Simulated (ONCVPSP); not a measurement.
# Co: generating and testing an ONCV potential

Task: generate the file, and judge it by its errors in other configurations, its logarithmic derivatives, its ghosts and its cutoff.

Method: ONCVPSP 4.0.1.1 (patched build), PBEsol, scalar-relativistic.

## 1. The atom and the settings

The settings as typed:

| Property | Result |
| --- | --- |
| element | cobalt (Co, Z = 27) |
| type | optimised norm-conserving Vanderbilt (ONCV) |
| frozen core | [Ne] |
| valence charge | 17 |
| reference configuration | 3s2 3p6 3d7 4s2 |
| partial waves | 3s+4s: rc 1.05 bohr, ncon 5, nbas 8, qcut 12.8 1/bohr, 2 projectors; 3p: rc 1.30 bohr, ncon 4, nbas 7, qcut 8.5 1/bohr, 2 projectors, debl 3.8 Ha; 3d: rc 1.05 bohr, ncon 5, nbas 10, qcut 13.9 1/bohr, local |
| local potential | the d channel |
| core correction | not asked for |

## 2. Generation

File Co.dat:

```
# ATOM AND REFERENCE CONFIGURATION
# atsym  z   nc   nv     iexc    psfile
  Co 27.00    3    4  -116133      upf
#
#   n    l    f
    1    0    2.00
    2    0    2.00
    2    1    6.00
    3    0    2.00
    3    1    6.00
    3    2    7.00
    4    0    2.00
#
# PSEUDOPOTENTIAL AND OPTIMIZATION
# lmax
    2
#
#   l,   rc,      ep,       ncon, nbas, qcut
    0    1.05    0.00    5    8   12.80
    1    1.30    0.00    4    7    8.50
    2    1.05    0.00    5   10   13.90
#
# LOCAL POTENTIAL
# lloc, lpopt,  rc(5),   dvloc0
    2    5    1.05    0.00
#
# VANDERBILT-KLEINMAN-BYLANDER PROJECTORs
# l, nproj, debl
    0    2    0.70
    1    2    3.80
    2    0    2.80
#
# MODEL CORE CHARGE
# icmod, fcfact, rcfact
    0    0.00    0.00
#
# LOG DERIVATIVE ANALYSIS
# epsh1, epsh2, depsh
   -5.00    5.00    0.04
#
# OUTPUT GRID
# rlmax, drl
    6.00    0.01
#
# TEST CONFIGURATIONS
# ncnf
    4
# nvcnf
#   n    l    f
    4
    3    0    2.00
    3    1    6.00
    3    2    7.00
    4    0    1.00
#
    4
    3    0    2.00
    3    1    6.00
    3    2    7.00
    4    0    0.00
#
    4
    3    0    2.00
    3    1    6.00
    3    2    6.00
    4    0    0.00
#
    4
    3    0    2.00
    3    1    6.00
    3    2    8.00
    4    0    0.00
#
```

Started as:

```console
$ oncvpsp.x < Co.dat > Co.out
```

The output, Co.out (without the consistency checks and plot data):

```text
ONCVPSP  (Optimized Norm-Conservinng Vanderbilt PSeudopotential)
scalar-relativistic version 4.0.1.1, modified

#   n    l    f        energy (Ha)
    1    0    2.00    -2.7876397E+02
    2    0    2.00    -3.3003638E+01
    2    1    6.00    -2.8276911E+01
    3    0    2.00    -3.7534896E+00
    3    1    6.00    -2.4074667E+00
    3    2    7.00    -3.0244096E-01
    4    0    2.00    -2.0173199E-01

Reference configufation results
  iterations    31
  all-electron total energy (Ha)   -1.39190198D+03

Begin loop to  construct optimized pseudo wave functions
and semi-local pseudopoentials for all angular momenta

Calculating optimized projector #   1

 for l=   0

    Fraction of norm inside rc  0.840003
    Optimizing pswf for qcut=  12.78 a_B^-1,  ecut=  81.72 Ha
    Residual kinetic energy error=  1.23D-05 Ha

    Energy error per electron        Cutoff
         Ha          eV             Ha
         0.01000     0.27211       50.58
         0.00100     0.02721       63.09
         0.00010     0.00272       73.07
         0.00001     0.00027       84.11

Calculating optimized projector #   2

 for l=   0

    Fraction of norm inside rc  0.028417
    Optimizing pswf for qcut=  12.78 a_B^-1,  ecut=  81.72 Ha
    Residual kinetic energy error=  1.63D-06 Ha

    Energy error per electron        Cutoff
         Ha          eV             Ha
         0.01000     0.27211       34.16
         0.00100     0.02721       51.44
         0.00010     0.00272       64.45
         0.00001     0.00027       74.62

   Wellstate for l =  1  n =  5
     eigenvalue =   1.3925
     asymptotic potential =   1.8925
     half-point radius =  3.5775

Calculating optimized projector #   1

 for l=   1

    Fraction of norm inside rc  0.915039
    Optimizing pswf for qcut=   8.51 a_B^-1,  ecut=  36.20 Ha
    Residual kinetic energy error=  1.98D-04 Ha

    Energy error per electron        Cutoff
         Ha          eV             Ha
         0.01000     0.27211       26.22
         0.00100     0.02721       32.29
         0.00010     0.00272       46.56
         0.00001     0.00027       86.21

Calculating optimized projector #   2

 for l=   1

    Fraction of norm inside rc  0.055389
    Optimizing pswf for qcut=   8.51 a_B^-1,  ecut=  36.20 Ha
    Residual kinetic energy error=  7.66D-05 Ha

    Energy error per electron        Cutoff
         Ha          eV             Ha
         0.01000     0.27211       21.95
         0.00100     0.02721       29.29
         0.00010     0.00272       35.53
         0.00001     0.00027       55.55

Calculating optimized projector #   1

 for l=   2

    Fraction of norm inside rc  0.595930
    Optimizing pswf for qcut=  13.90 a_B^-1,  ecut=  96.60 Ha
    Residual kinetic energy error=  6.90D-05 Ha

    Energy error per electron        Cutoff
         Ha          eV             Ha
         0.01000     0.27211       69.97
         0.00100     0.02721       83.11
         0.00010     0.00272       94.99
         0.00001     0.00027      298.91

Construct Vanderbilt / Kleinmman-Bylander projectors

B matrix Hermiticity error, ll=   0
   1   2    3.7401E-04

  Orthonormal projector coefficients  2.0082E+01 -9.6990E+00

B matrix Hermiticity error, ll=   1
   1   2   -4.0839E-04

  Orthonormal projector coefficients  1.2775E+01 -5.8824E+00

Pseudoatom total energy -144.530028

Diagnostic tests using Vanderbilt-Kleinman-Bylander pseudopotentials
  1 or more projectors used as specified by nproj input data

   l    rcore       rmatch      e in        delta e   norm test  slope test

   0   1.0517462   1.0836795  -3.7534896  -0.0002385   1.0016675   1.0016242
   0   1.0517462   1.0836795  -0.2017320   0.0000101   1.0001237   1.0000910

   1   1.3044825   1.3440894  -2.4074667  -0.0000118   1.0002101   1.0002145
   1   1.3044825   1.3440894   1.3925333   0.0000413   1.0001965   1.0001965

   2   1.0517462   1.0836795  -0.3024410  -0.0000003   1.0000018   1.0000068

 Testing for bound ghosts
   n   l    E NL Schr. Eq   E Basis Diag.   E Cutoff

   1   0       -3.753728       -3.753659    237.75
       0                       -3.300928    237.75  WARNING - GHOST(-)
   2   0       -0.201722        0.183966    237.75

   2   1       -2.407479       -2.407404    131.44

 Testing for highly-localized positive-energy ghosts
       l    <radius>/rc     E Basis Diag.   E Cutoff

Test configuration 0

   n   l     f        eae           eps        diff
   1   0  2.0000 -278.76397181
   2   0  2.0000  -33.00363803
   2   1  6.0000  -28.27691133
   3   0  2.0000   -3.75348965   -3.75372811   -2.38D-04
   3   1  6.0000   -2.40746673   -2.40747855   -1.18D-05
   3   2  7.0000   -0.30244096   -0.30244127   -3.05D-07
   4   0  2.0000   -0.20173199   -0.20172190    1.01D-05

    Total energies and differences
      AE_ref= -1.39190198D+03  AE_tst= -1.39190198D+03  dif=  0.00D+00
      PS_ref= -1.44530028D+02  PS_tst= -1.44530028D+02  dif= -2.84D-14
      PSP excitation error=  2.84D-14

Test configuration 1

   n   l     f        eae           eps        diff
   1   0  2.0000 -279.09026526
   2   0  2.0000  -33.32272460
   2   1  6.0000  -28.59660549
   3   0  2.0000   -4.07783580   -4.07791375   -7.79D-05
   3   1  6.0000   -2.73232393   -2.73216350    1.60D-04
   3   2  7.0000   -0.62431928   -0.62436616   -4.69D-05
   4   0  1.0000   -0.46887389   -0.46883375    4.01D-05

    Total energies and differences
      AE_ref= -1.39190198D+03  AE_tst= -1.39156955D+03  dif=  3.32D-01
      PS_ref= -1.44530028D+02  PS_tst= -1.44197586D+02  dif=  3.32D-01
      PSP excitation error= -1.10D-05

Test configuration 2

   n   l     f        eae           eps        diff
   1   0  2.0000 -279.46978424
   2   0  2.0000  -33.69111342
   2   1  6.0000  -28.96592460
   3   0  2.0000   -4.45274465   -4.45264014    1.05D-04
   3   1  6.0000   -3.10755214   -3.10718523    3.67D-04
   3   2  7.0000   -0.99352301   -0.99367474   -1.52D-04

    Total energies and differences
      AE_ref= -1.39190198D+03  AE_tst= -1.39095592D+03  dif=  9.46D-01
      PS_ref= -1.44530028D+02  PS_tst= -1.43583971D+02  dif=  9.46D-01
      PSP excitation error=  2.49D-06

Test configuration 3

   n   l     f        eae           eps        diff
   1   0  2.0000 -280.20169538
   2   0  2.0000  -34.44499710
   2   1  6.0000  -29.71778738
   3   0  2.0000   -5.16071009   -5.16265591   -1.95D-03
   3   1  6.0000   -3.80682645   -3.80838157   -1.56D-03
   3   2  6.0000   -1.65852407   -1.65932265   -7.99D-04

    Total energies and differences
      AE_ref= -1.39190198D+03  AE_tst= -1.38963893D+03  dif=  2.26D+00
      PS_ref= -1.44530028D+02  PS_tst= -1.42266414D+02  dif=  2.26D+00
      PSP excitation error= -5.58D-04

Test configuration 4

   n   l     f        eae           eps        diff
   1   0  2.0000 -278.88378309
   2   0  2.0000  -33.09192581
   2   1  6.0000  -28.36817564
   3   0  2.0000   -3.86991261   -3.86867079    1.24D-03
   3   1  6.0000   -2.53017866   -2.52878214    1.40D-03
   3   2  8.0000   -0.44916231   -0.44883601    3.26D-04

    Total energies and differences
      AE_ref= -1.39190198D+03  AE_tst= -1.39166594D+03  dif=  2.36D-01
      PS_ref= -1.44530028D+02  PS_tst= -1.44293871D+02  dif=  2.36D-01
      PSP excitation error= -1.13D-04
```

Wall time 4.6 s (1 thread of Neoverse-N1, shared host).

Partial waves on a coarse radial grid (AE all-electron, PS pseudo):

```csv
r (bohr),3p AE,3p PS
0.065,-0.3905,0.0290
0.130,-0.6246,0.1122
0.195,-0.4850,0.2406
0.260,-0.1436,0.4005
0.325,0.2433,0.5756
0.390,0.5880,0.7490
0.455,0.8548,0.9056
0.520,1.0376,1.0332
0.585,1.1440,1.1235
0.650,1.1886,1.1732
0.715,1.1867,1.1832
0.780,1.1515,1.1582
0.845,1.0944,1.1060
0.910,1.0237,1.0352
0.975,0.9460,0.9542
1.040,0.8658,0.8703
1.105,0.7864,0.7880
1.170,0.7098,0.7101
1.235,0.6374,0.6373
1.300,0.5699,0.5698
1.365,0.5079,0.5078
1.430,0.4512,0.4511
1.495,0.3998,0.3998
1.560,0.3536,0.3535
1.625,0.3121,0.3120
1.690,0.2751,0.2750
```

## 3. Transferability, from the output's test configurations

The tests as a table, with energies relative to 3s2 3p6 3d7 4s2.

| valence configuration | charge | ΔE all-electron (eV) | error AE − PS (meV) |
| --- | --- | --- | --- |
| 3s2 3p6 3d7 4s1 | +1 | 9.046 | -0.3 |
| 3s2 3p6 3d7 4s0 | +2 | 25.744 | +0.1 |
| 3s2 3p6 3d6 4s0 | +3 | 61.581 | -15 |
| 3s2 3p6 3d8 4s0 | +1 | 6.423 | -3.1 |

## 4. Scattering by logarithmic derivatives

Taken from the files of the generation run. The phase is arctan(r·R′/R) of the radial function R, unwrapped, with energies in Ha. A pole is an energy at which the radial function vanishes at the test radius. The pseudo phase is shifted by a multiple of π to meet the all-electron one at the reference energy. Levels narrower than the energy grid can be missing from the poles. The last column is the largest difference on the grid between −0.5 and +0.5 Ha.

| channel | radius (bohr) | reference (Ha) | poles AE | poles PS | window around the reference with phases within 0.05 rad (Ha) | largest difference near zero (rad) |
| --- | --- | --- | --- | --- | --- | --- |
| s | 1.06 | -0.20 | -1.67 | -3.32, -1.67 | above -3.3 | 0.000 |
| p | 1.32 | -2.41 | -1.68 | -1.68 | the whole range | 0.000 |
| d | 1.06 | -0.30 | 1.78 | 1.91 | below 3.6 | 0.002 |

Phases (rad) along the scan:

```csv
E (Ha),d AE,d PS,p AE,p PS
-4.96,1.105,1.114,1.109,1.109
-4.48,1.061,1.071,1.017,1.017
-4.00,1.003,1.015,0.848,0.848
-3.52,0.926,0.940,0.454,0.454
-3.04,0.816,0.834,-0.451,-0.451
-2.56,0.653,0.673,-1.162,-1.162
-2.08,0.398,0.420,-1.446,-1.446
-1.60,0.011,0.031,-1.589,-1.589
-1.12,-0.456,-0.448,-1.682,-1.682
-0.64,-0.851,-0.850,-1.757,-1.757
-0.16,-1.116,-1.116,-1.828,-1.828
0.32,-1.289,-1.287,-1.904,-1.904
0.80,-1.408,-1.402,-1.997,-1.997
1.28,-1.497,-1.487,-2.120,-2.120
1.76,-1.568,-1.552,-2.302,-2.302
2.24,-1.629,-1.607,-2.588,-2.588
2.72,-1.685,-1.656,-3.017,-3.018
3.20,-1.740,-1.700,-3.506,-3.506
3.68,-1.797,-1.744,-3.881,-3.882
4.16,-1.861,-1.789,-4.119,-4.120
4.64,-1.936,-1.837,-4.269,-4.271
```

## 5. Convergence and ghost test

Read off the output, the cutoffs (Ha) at which the residual kinetic energy of the hardest occupied pseudo-wave falls to 1 and 0.1 mHa per electron: 83 Ha and 95 Ha.

The program's own ghost test: GHOST(-) flagged for s at -89.8 eV; no localised positive-energy state flagged.

Cutoff (Ha) at which the first wave of each channel reaches a given error (Ha per electron):

```csv
error,s,p,d
1.0e-02,50.6,26.2,70.0
3.2e-03,56.9,29.2,77.1
1.0e-03,63.1,32.3,83.1
3.2e-04,68.0,35.1,88.7
1.0e-04,73.1,46.6,95.0
3.2e-05,77.3,76.6,147.2
1.0e-05,84.1,86.2,298.9
```

## 6. What came out

| quantity | value |
| --- | --- |
| cutoffs for 1 and 0.1 mHa per electron, occupied waves | 83 Ha and 95 Ha |
| bound ghosts | s at -89.82 eV |
| GHOST(+) flags | none at low energy |
| largest test error (AE − PS) | -15 meV, for 3s2 3p6 3d6 4s0 |
| largest phase difference near zero energy, channels read | 0.002 rad |

**Reading.** It has a bound ghost (s), a state that the atom doesn't have, and that rules the file out. The worst unpolarised test, 3s2 3p6 3d6 4s0, is off by 15 meV on 61.6 eV; by total energies transferability rates as good. Atomic tests can pass in spite of a ghost, since they solve only for the levels asked. The potential is very hard: the looser tolerance needs 83 Ha. At the looser tolerance the 3d wave is the slowest; 3s needs 63 Ha. Near zero energy the phases of the channels with partial waves agree within 0.002 rad. The pseudo curves have a pole with no partner nearby in the atom's: s at -3.32 Ha. All of this concerns the isolated atom, not yet a solid.
